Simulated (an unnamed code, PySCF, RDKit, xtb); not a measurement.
# C2HF2In: which of the isomers drawn lies lowest?, part 2 of 2

A sample of isomers of C2HF2In is drawn. Aim: find which of them has the lowest free energy at 298.15 K, then its properties. The sample is small against all isomers, and the most stable one of this formula need not be in it. One structure proposed beforehand is put among the starts (marked given), to see whether the search confirms or beats it.

xtb, the unnamed code and PySCF; isolated molecules. The steps go on from the part before.

## (11) c924a at MP2/def2-TZVPP

The input, input.yaml:

```yaml
crystal:
  periodic: [false, false, false]
  atoms:
    - {symbol: C, position_ang: [-0.035482, -1.194009, -0.872389]}
    - {symbol: C, position_ang: [-0.056765, -0.351379, 0.149917]}
    - {symbol: F, position_ang: [0.424048, -2.430121, -0.905721]}
    - {symbol: F, position_ang: [-0.499767, -0.904141, -2.085751]}
    - {symbol: In, position_ang: [-0.931650, 1.700673, -0.178721]}
    - {symbol: H, position_ang: [0.366230, -0.752563, 1.077015]}
basis:
  gaussian:
    orbitals: def2-TZVPP
correlation:
  method: mp2
  frozen_orbitals: {C: 1, In: 4, F: 1, H: 0}
```

Launch:

```bash
dft run input.yaml --threads 2 --pin off --max-ram 5220MiB --events-out events.jsonl --progress --plain --runs-dir runs
```

Output:

```text
Warning: RAYON_NUM_THREADS=2 ignored (pool sized by the plan → 2); use --threads N
Functional definition: HF
  name "HF"
  exchange = exact_x
  correlation = 0
1389 factors; integrals over basis functions are off by at most 9.2e-4 eV
mean field evaluation 1: about -12635.5329 eV, gradient 4.0e1 eV
mean field evaluation 2: about -12635.6975 eV, gradient 4.1e1 eV
mean field evaluation 4: about -12639.5409 eV, gradient 3.6e0 eV
mean field evaluation 8: about -12639.6271 eV, gradient 4.8e-1 eV
mean field evaluation 16: about -12639.6290 eV, gradient 2.3e-6 eV
mean field -12639.62896490 eV, -464.4977970117 hartree, gradient 2.3e-6 eV, S^2 0.000000; 0 other end points of the search recorded, 0 dependent functions left out
8 core orbitals not correlated: weight in the atoms' cores, before any rotation towards them, 1.000 or more for the frozen orbitals, at most 0.000 for the correlated occupied ones
reference -12639.62896490 eV, -464.4977970117 hartree; 18, 18 occupied and 162, 162 virtual orbitals, 1389 factors
second order -29.16503975 eV of doubles, -0.00000000 eV of singles
Total energy: -12668.79400465 eV, -465.5695924537 hartree
```

It took 4.5 s on 2 threads of Arm Neoverse V1, shared host.

## (12) c845a at CCSD(T)/def2-SVP

The input, input.yaml:

```yaml
crystal:
  periodic: [false, false, false]
  atoms:
    - {symbol: C, position_ang: [1.637014, -0.238996, 1.171877]}
    - {symbol: C, position_ang: [0.654669, -0.095564, 0.468547]}
    - {symbol: F, position_ang: [-2.415353, -1.172553, -0.929143]}
    - {symbol: F, position_ang: [-1.378479, 1.726323, -1.786824]}
    - {symbol: In, position_ang: [-1.004417, 0.146740, -0.718892]}
    - {symbol: H, position_ang: [2.506575, -0.365950, 1.794435]}
basis:
  gaussian:
    orbitals: def2-SVP
correlation:
  method: ccsd_t
  frozen_orbitals: {C: 1, In: 4, F: 1, H: 0}
```

Launch:

```bash
dft run input.yaml --threads 2 --pin off --max-ram 5220MiB --events-out events.jsonl --progress --plain --runs-dir runs
```

Output, cut to the lines that bear on the results:

```text
Warning: RAYON_NUM_THREADS=2 ignored (pool sized by the plan → 2); use --threads N
[... 2 set-up lines as earlier in the session ...]
[...]
936 factors; integrals over basis functions are off by at most 1.3e-3 eV
[...]
mean field -12630.50151545 eV, -464.1623694313 hartree, gradient 2.5e-6 eV, S^2 0.000000; 0 other end points of the search recorded, 0 dependent functions left out
8 core orbitals not correlated: weight in the atoms' cores, before any rotation towards them, 1.000 or more for the frozen orbitals, at most 0.000 for the correlated occupied ones
reference -12630.50151545 eV, -464.1623694313 hartree; 18, 18 occupied and 61, 61 virtual orbitals, 936 factors
second order -19.16662636 eV of doubles, -0.00000000 eV of singles
cycle   1  -18.85995394 eV  change    3.1e-1 eV  update   1.3e-1
[...]
cycle   9  -19.55171254 eV  change   -1.9e-5 eV  update   4.0e-5
perturbative correction -0.56890718 eV, -0.0209069533 hartree
Total energy: -12650.62213516 eV, -464.9017885676 hartree
```

It took 7.5 s on 2 threads of Arm Neoverse V1, shared host.

## (13) Free energies and the winner

Energies in kcal/mol from c845a; G adds the thermal terms to the CCSD(T)/def2-SVP + MP2/def2-TZVPP - MP2/def2-SVP energy.

| label | SMILES | spin | PBE0-D4/def2-SVP | HF/def2-SVP | MP2/def2-SVP | CCSD(T)/def2-SVP + MP2/def2-TZVPP - MP2/def2-SVP | G | share at equilibrium | T1 |
| --- | --- | --- | --- | --- | --- | --- | --- | --- | --- |
| c845a | C#[C][In]([F])[F] | singlet | 0.0 | 0.0 | 0.0 | 0.0 | 0.0 | 100.0 % | 0.015 |
| c924a | [F][C]([F])[CH][In] ‡ | singlet | -11.0 | 4.9 | 16.4 | 7.7 | 10.2 | < 0.1 % | 0.012 |
| c769a | [F][CH][C]([F])[In] ‡ | singlet | 4.5 | 20.2 | 33.1 | 20.3 | 22.6 | < 0.1 % | 0.013 |

‡ marks the bonded skeleton alone, with all bonds drawn single: no Lewis structure was assigned that passes a check against the bond lengths.

Lowest found: c845a, `C#[C][In]([F])[F]`, a singlet of point group C2v. Bond lengths: C1–C2 1.217 Å, C2–In5 2.055 Å, F3–In5 1.943 Å, F4–In5 1.943 Å, C1–H6 1.077 Å. Angles: C1–C2–In5 180.0°, C2–In5–F3 124.7°, C2–In5–F4 124.7°, F3–In5–F4 110.7°, C2–C1–H6 180.0°.

```xyz
6

C     1.6370   -0.2390    1.1719
C     0.6547   -0.0956    0.4685
F    -2.4154   -1.1726   -0.9291
F    -1.3785    1.7263   -1.7868
In   -1.0044    0.1467   -0.7189
H     2.5066   -0.3659    1.7944
```

## (14) Density, orbitals and dipole (PBE0/def2-TZVPD)

input.yaml: that of step 12 with these lines changed.

```diff
@@ -10,6 +10,5 @@
 basis:
-  gaussian:
-    orbitals: def2-SVP
-correlation:
-  method: ccsd_t
-  frozen_orbitals: {C: 1, In: 4, F: 1, H: 0}
+  gaussian: {orbitals: def2-TZVPD}
+output: {forces: true, orbitals: {seedname: orbitals}}
+hamiltonian: {xc: pbe0}
+magnetization: {spin_polarized: false, initial_magnetization: 0}
```

Launch:

```bash
dft run input.yaml --threads 2 --pin off --max-ram 5220MiB --events-out events.jsonl --progress --plain --runs-dir runs
```

Output, cut to the lines that bear on the results:

```text
Warning: RAYON_NUM_THREADS=2 ignored (pool sized by the plan → 2); use --threads N
[... 2 set-up lines as earlier in the session ...]
[...]
1306 factors; their error is unknown
[...]
mean field -12692.81506951 eV, -466.4523503054 hartree, gradient 6.3e-5 eV, S^2 0.000000; 0 other end points of the search recorded, 0 dependent functions left out
[...]
reference -12692.81511238 eV, -466.4523518809 hartree; 26, 26 occupied and 193, 193 virtual orbitals, 1306 factors
Total energy: -12692.81511238 eV, -466.4523518809 hartree
Atom 0 at     1.637014    -0.238996     1.171877 Å, force    -0.593292     0.086677    -0.424800 eV/Å
Atom 1 at     0.654669    -0.095564     0.468547 Å, force     0.700261    -0.102048     0.501779 eV/Å
Atom 2 at    -2.415353    -1.172553    -0.929143 Å, force     0.217628     0.236519     0.015382 eV/Å
Atom 3 at    -1.378479     1.726323    -1.786824 Å, force     0.035415    -0.273368     0.166345 eV/Å
Atom 4 at    -1.004417     0.146740    -0.718892 Å, force    -0.060777     0.008577    -0.044406 eV/Å
Atom 5 at     2.506575    -0.365950     1.794435 Å, force    -0.299236     0.043643    -0.214299 eV/Å
Dipole moment:     0.635204    -0.092555     0.454992 e Å
```

It took 8.7 s on 2 threads of Arm Neoverse V1, shared host; peak memory 0.55 GiB.

## (15) Frequencies after a tight-binding relaxation (GFN2-xTB)

The input, start.xyz:

```xyz
6
c845a
C      1.637014    -0.238996     1.171877
C      0.654669    -0.095564     0.468547
F     -2.415353    -1.172553    -0.929143
F     -1.378479     1.726323    -1.786824
In    -1.004417     0.146740    -0.718892
H      2.506575    -0.365950     1.794435
```

Launch:

```bash
xtb start.xyz --gfn 2 --ohess tight
```

Output, cut to the lines that bear on the results:

```text
* xtb version 6.7.1
[...]
          :  # basis functions                  27          :
[...]
          :  # electrons                        26          :
[...]
          :  Hamiltonian                  GFN2-xTB          :
[...]
          :  net charge                          0          :
          :  unpaired electrons                  0          :
[...]
   *** convergence criteria satisfied after 12 iterations ***
[...]
   *** GEOMETRY OPTIMIZATION CONVERGED AFTER 7 ITERATIONS ***
[...]
   *** convergence criteria satisfied after 3 iterations ***
[...]
         ::                     SUMMARY                     ::
         :::::::::::::::::::::::::::::::::::::::::::::::::::::
         :: total energy             -15.446630036858 Eh    ::
         :: gradient norm              0.000226927972 Eh/a0 ::
         :: HOMO-LUMO gap              3.353319593363 eV    ::
         ::.................................................::
         :: SCC energy               -15.591815229679 Eh    ::
         :: -> isotropic ES            0.054293406615 Eh    ::
         :: -> anisotropic ES         -0.001639940621 Eh    ::
         :: -> anisotropic XC          0.006089123576 Eh    ::
         :: -> dispersion             -0.002775901604 Eh    ::
         :: repulsion energy           0.145185192821 Eh    ::
         :: add. restraining           0.000000000000 Eh    ::
         :: total charge               0.000000000000 e     ::
         :::::::::::::::::::::::::::::::::::::::::::::::::::::
[...]
        13        2.0000           -0.4783170             -13.0157 (HOMO)
        14                         -0.3550848              -9.6623 (LUMO)
[...]
     #   Z          covCN         q      C6AA      α(0)
     1   6          1.915    -0.034    32.011     9.137
     2   6          1.843    -0.001    31.177     9.020
     3   9          0.688    -0.282    12.132     4.112
     4   9          0.688    -0.282    12.132     4.112
     5  49          2.245     0.452   306.289    36.275
     6   1          0.927     0.147     1.413     1.859
[...]
          | TOTAL ENERGY              -15.446630036858 Eh   |
          | TOTAL ENTHALPY            -15.418673582216 Eh   |
          | TOTAL FREE ENERGY         -15.460203533702 Eh   |
          | GRADIENT NORM               0.000226916233 Eh/α |
[...]
```

## (16) Electronic excitations (TD-CAM-B3LYP/def2-SVPD)

An in-house driver calls PySCF's response routines at TD-CAM-B3LYP/def2-SVPD; it has no typed input.

Output:

```text
coarse grid: 31520 points
cycle   1  E = -465.3497936459  dE = -2.049e+01  |g| = 1.996e+00  |ddm| = 1.769e+01
cycle   2  E = -464.9129101969  dE =  4.369e-01  |g| = 2.547e+00  |ddm| = 1.535e+01
cycle   3  E = -466.2735876141  dE = -1.361e+00  |g| = 3.645e-01  |ddm| = 4.123e+00
cycle   4  E = -466.2830744660  dE = -9.487e-03  |g| = 3.091e-01  |ddm| = 1.085e+00
cycle   5  E = -466.3053752734  dE = -2.230e-02  |g| = 4.125e-02  |ddm| = 6.480e-01
cycle   6  E = -466.3057373392  dE = -3.621e-04  |g| = 1.778e-02  |ddm| = 8.342e-02
cycle   7  E = -466.3057943746  dE = -5.704e-05  |g| = 3.813e-03  |ddm| = 3.076e-02
cycle   8  E = -466.3057985073  dE = -4.133e-06  |g| = 8.445e-04  |ddm| = 9.190e-03
final grid: 65040 points
cycle   9  E = -466.3057022286  dE = -2.479e-07  |g| = 1.123e-03  |ddm| = 4.466e-03
cycle  10  E = -466.3057017799  dE =  4.487e-07  |g| = 1.827e-03  |ddm| = 4.841e-03
cycle  11  E = -466.3057025226  dE = -7.427e-07  |g| = 1.274e-04  |ddm| = 2.994e-03
cycle  12  E = -466.3057025273  dE = -4.671e-09  |g| = 3.129e-05  |ddm| = 2.620e-04
cycle  13  E = -466.3057025276  dE = -3.514e-10  |g| = 2.216e-05  |ddm| = 9.009e-05
converged SCF energy = -466.3057025276

Static polarisability (au): isotropic 50.060, principal 35.825 43.773 70.581

Singlet excitations
state   eV       nm        f      main configurations
  1   5.4607    227.0   0.00000   H->L+1 0.87, H->L+4 0.10
  2   5.9239    209.3   0.01915   H-1->L+1 0.66, H->L+2 0.26
  3   6.0782    204.0   0.00625   H->L 0.97
  4   6.1051    203.1   0.00229   H-1->L 0.96
  5   6.3474    195.3   0.00000   H-1->L+2 0.88
  6   6.9846    177.5   0.09187   H-2->L 0.89
  7   7.0005    177.1   0.02770   H-3->L 0.87
  8   7.0192    176.6   0.00001   H-4->L 0.95

Triplet excitations (Tamm-Dancoff, eV): 4.7335 5.0882 5.3399
```

The roots found:

```
excited state  energy (eV)  strength
            1        5.461    0.0000
            2        5.924    0.0192
            3        6.078    0.0063
            4        6.105    0.0023
            5        6.347    0.0000
            6        6.985    0.0919
            7        7.000    0.0277
            8        7.019    0.0000
```

## (17) The cation at the same geometry (PBE0/def2-TZVPD)

input.yaml: that of step 14 with these lines changed.

```diff
@@ -11,4 +11,4 @@
   gaussian: {orbitals: def2-TZVPD}
-output: {forces: true, orbitals: {seedname: orbitals}}
+magnetization: {spin_polarized: true, initial_magnetization: 1}
+total_charge: 1
 hamiltonian: {xc: pbe0}
-magnetization: {spin_polarized: false, initial_magnetization: 0}
```

Launch:

```bash
dft run input.yaml --threads 2 --pin off --max-ram 5220MiB --events-out events.jsonl --progress --plain --runs-dir runs
```

Output:

```text
Warning: RAYON_NUM_THREADS=2 ignored (pool sized by the plan → 2); use --threads N
[... 2 set-up lines as earlier in the session ...]
  parameter a = 0.25
  parameter kappa = 0.804
  parameter beta = 0.06672455060314922
  exchange = (1 - a)*pbe_x(kappa = kappa, mu = beta*pi^2/3) + a*exact_x
  correlation = pbe_c(beta = beta)
1306 factors; their error is unknown
mean field evaluation 1: about -12665.1486 eV, gradient 7.2e1 eV
mean field evaluation 2: about -12425.1568 eV, gradient 2.2e2 eV
mean field evaluation 4: about -12674.3345 eV, gradient 3.5e1 eV
mean field evaluation 8: about -12681.3819 eV, gradient 1.3e0 eV
mean field evaluation 16: about -12681.4382 eV, gradient 1.7e-2 eV
mean field evaluation 32: about -12681.4382 eV, gradient 1.0e-5 eV
mean field evaluation 64: about -12681.0353 eV, gradient 2.9e0 eV
mean field -12681.43819147 eV, -466.0342577491 hartree, gradient 5.7e-6 eV, S^2 0.753271; 9 other end points of the search recorded, 0 dependent functions left out
reference -12681.43823231 eV, -466.0342592497 hartree; 26, 25 occupied and 193, 194 virtual orbitals, 1306 factors
Total energy: -12681.43823231 eV, -466.0342592497 hartree
```

It took 53 s on 2 threads of Arm Neoverse V1, shared host; peak memory 0.88 GiB.

Difference from the parent: 11.38 eV.

## (18) The anion at the same geometry (PBE0/def2-TZVPD)

input.yaml: that of step 17 with these lines changed.

```diff
@@ -11,4 +11,5 @@
   gaussian: {orbitals: def2-TZVPD}
+scf: {lower_state_search: "off"}
 magnetization: {spin_polarized: true, initial_magnetization: 1}
-total_charge: 1
-hamiltonian: {xc: pbe0}
+hamiltonian: {xc: {name: PBE0}}
+total_charge: -1
```

Launch:

```bash
dft run input.yaml --threads 2 --pin off --max-ram 5220MiB --events-out events.jsonl --progress --plain --runs-dir runs
```

Output, cut to the lines that bear on the results:

```text
Warning: RAYON_NUM_THREADS=2 ignored (pool sized by the plan → 2); use --threads N
[... 2 set-up lines as earlier in the session ...]
[...]
1306 factors; their error is unknown
[...]
mean field -12693.22170621 eV, -466.4672939287 hartree, gradient 4.1e-6 eV, S^2 0.756874; 0 other end points of the search recorded, 0 dependent functions left out
reference -12693.22175122 eV, -466.4672955827 hartree; 27, 26 occupied and 192, 193 virtual orbitals, 1306 factors
Total energy: -12693.22175122 eV, -466.4672955827 hartree
Checks for a lower state left out: stability, starts, cluster_reference, orbital_swaps, neighbouring_geometries, increment
```

Run time: 17 s. Hardware: 2 threads of Arm Neoverse V1, shared host; peak memory 0.94 GiB.

Parent less the species with the added electron: 0.41 eV.

## (19) The triplet at the same geometry (PBE0/def2-TZVPD)

The input, input.yaml:

```yaml
basis:
  gaussian: {orbitals: def2-TZVPD}
crystal:
  periodic: [false, false, false]
  atoms:
    - symbol: C
      position_ang: [1.637014, -0.238996, 1.171877]
    - symbol: C
      position_ang: [0.654669, -0.095564, 0.468547]
    - symbol: F
      position_ang: [-2.415353, -1.172553, -0.929143]
    - symbol: F
      position_ang: [-1.378479, 1.726323, -1.786824]
    - symbol: In
      position_ang: [-1.004417, 0.146740, -0.718892]
    - symbol: H
      position_ang: [2.506575, -0.365950, 1.794435]
magnetization: {spin_polarized: true, initial_magnetization: 2}
hamiltonian: {xc: pbe0}
```

Launch:

```bash
dft run input.yaml --threads 2 --pin off --max-ram 5220MiB --events-out events.jsonl --progress --plain --runs-dir runs
```

Output, cut to the lines that bear on the results:

```text
Warning: RAYON_NUM_THREADS=2 ignored (pool sized by the plan → 2); use --threads N
[... 7 set-up lines as earlier in the session ...]
1306 factors; their error is unknown
mean field evaluation 1: about -12678.6500 eV, gradient 4.8e1 eV
mean field evaluation 2: about -12663.3994 eV, gradient 8.2e1 eV
mean field evaluation 4: about -12687.4067 eV, gradient 5.7e0 eV
mean field evaluation 8: about -12687.5695 eV, gradient 1.6e-1 eV
mean field evaluation 16: about -12687.6237 eV, gradient 4.7e-3 eV
mean field evaluation 32: about -12688.0827 eV, gradient 5.9e-3 eV
mean field -12688.08274028 eV, -466.2784404140 hartree, gradient 8.1e-6 eV, S^2 2.007182; 4 other end points of the search recorded, 0 dependent functions left out
reference -12688.08278865 eV, -466.2784421915 hartree; 27, 25 occupied and 192, 194 virtual orbitals, 1306 factors
Total energy: -12688.08278865 eV, -466.2784421915 hartree
```

Wall time 72 s (2 threads of Arm Neoverse V1, shared host); peak memory 0.91 GiB.

It lies 4.73 eV above the singlet.

## (20) Stability of the closed-shell solution (PBE0/def2-SVP)

The input, geometry.xyz:

```xyz
6

C      1.637014    -0.238996     1.171877
C      0.654669    -0.095564     0.468547
F     -2.415353    -1.172553    -0.929143
F     -1.378479     1.726323    -1.786824
In    -1.004417     0.146740    -0.718892
H      2.506575    -0.365950     1.794435
```

The input, run.py:

```python
from pyscf import gto, dft

mol = gto.Mole()
mol.atom = 'geometry.xyz'
mol.max_memory = 3720
mol.ecp = {'In': 'def2-svp'}
mol.charge = 0
mol.verbose = 3
mol.basis = 'def2-svp'
mol.build()

mf = dft.RKS(mol, xc='pbe0')
mf = mf.density_fit(auxbasis='def2-universal-jkfit')
mf.grids.level = 3
mf.max_cycle = 100
mf.kernel()
if not mf.converged:
    mf = mf.newton().run(mf.mo_coeff, mf.mo_occ)

energy = mf.e_tot
print('E(%s) = %.9f' % ('PBE0', energy))
mo_i, mo_e, stable_i, stable_e = mf.stability(internal=True, external=True, return_status=True)
print('stable: internal', stable_i, 'external', stable_e)
```

Launch:

```bash
OMP_NUM_THREADS=2 python run.py
```

Output:

```text
converged SCF energy = -466.095833151588
E(PBE0) = -466.095833152
<class 'pyscf.df.df_jk.DFRKS'> wavefunction is stable in the internal stability analysis
<class 'pyscf.df.df_jk.DFRKS'> wavefunction is stable in the real -> complex stability analysis
<class 'pyscf.df.df_jk.DFRKS'> wavefunction is stable in the RHF/RKS -> UHF/UKS stability analysis
stable: internal True external True
```

## (21) Outcome

The summary covers parts 1 to 2.

```
                                                   quantity                                                                              value
                                     lowest structure found                                                    C#[C][In]([F])[F], singlet, C2v
                                              next finalist                          [F][C]([F])[CH][In] ‡, singlet, 10.2 kcal/mol higher in G
                  share at equilibrium, among the finalists                                                                            100.0 %
                                                     funnel  10 starts, 7 minima at GFN2-xTB, 8 screening runs, 1 rescued, 3 relaxed, 3 ranked
harmonic wavenumbers, lowest and highest (PBE0-D4/def2-SVP)                                                                   84 and 3467 cm⁻¹
                        rotational constants, same geometry                                                          0.1737, 0.07, 0.0499 cm⁻¹
                            dipole moment (PBE0/def2-TZVPD)                                                                             3.78 D
                              HOMO energy (PBE0/def2-TZVPD)                                                                           -9.07 eV
                              LUMO energy (PBE0/def2-TZVPD)                                                                           -2.25 eV
                            HOMO–LUMO gap (PBE0/def2-TZVPD)                                                                            6.82 eV
                 lowest excitation (TD-CAM-B3LYP/def2-SVPD)                                                                5.46 eV (f = 0.000)
               strongest of the states computed, same level                                                                6.98 eV (f = 0.092)
        lowest triplet excitation, same level, Tamm-Dancoff                                                                            4.73 eV
                                 vertical ionisation energy                                                                           11.38 eV
                                 vertical electron affinity                                                                            0.41 eV
                              vertical triplet less singlet                                                                           +4.73 eV
```

**Reading.** The lowest structure found is `C#[C][In]([F])[F]`. The margin of 10.2 kcal/mol over the next finalist is beyond the usual error of the last level; it says nothing of structures that weren't ranked. HF/def2-SVP and MP2/def2-SVP already put its bonding pattern lowest among the structures in one piece; PBE0-D4/def2-SVP favours the singlet [F][C]([F])[CH][In] ‡. Spin-orbit coupling, which matters for elements this heavy, is left out. The structure proposed beforehand is the winner. Lowest found is not proven lowest: the search is finite, and each finalist counts with one conformer. Only 8 drawn patterns were tried, so whole families of isomers are missing, and the result ranks this sample alone.

‡ marks the bonded skeleton alone, with all bonds drawn single: no Lewis structure was assigned that passes a check against the bond lengths.
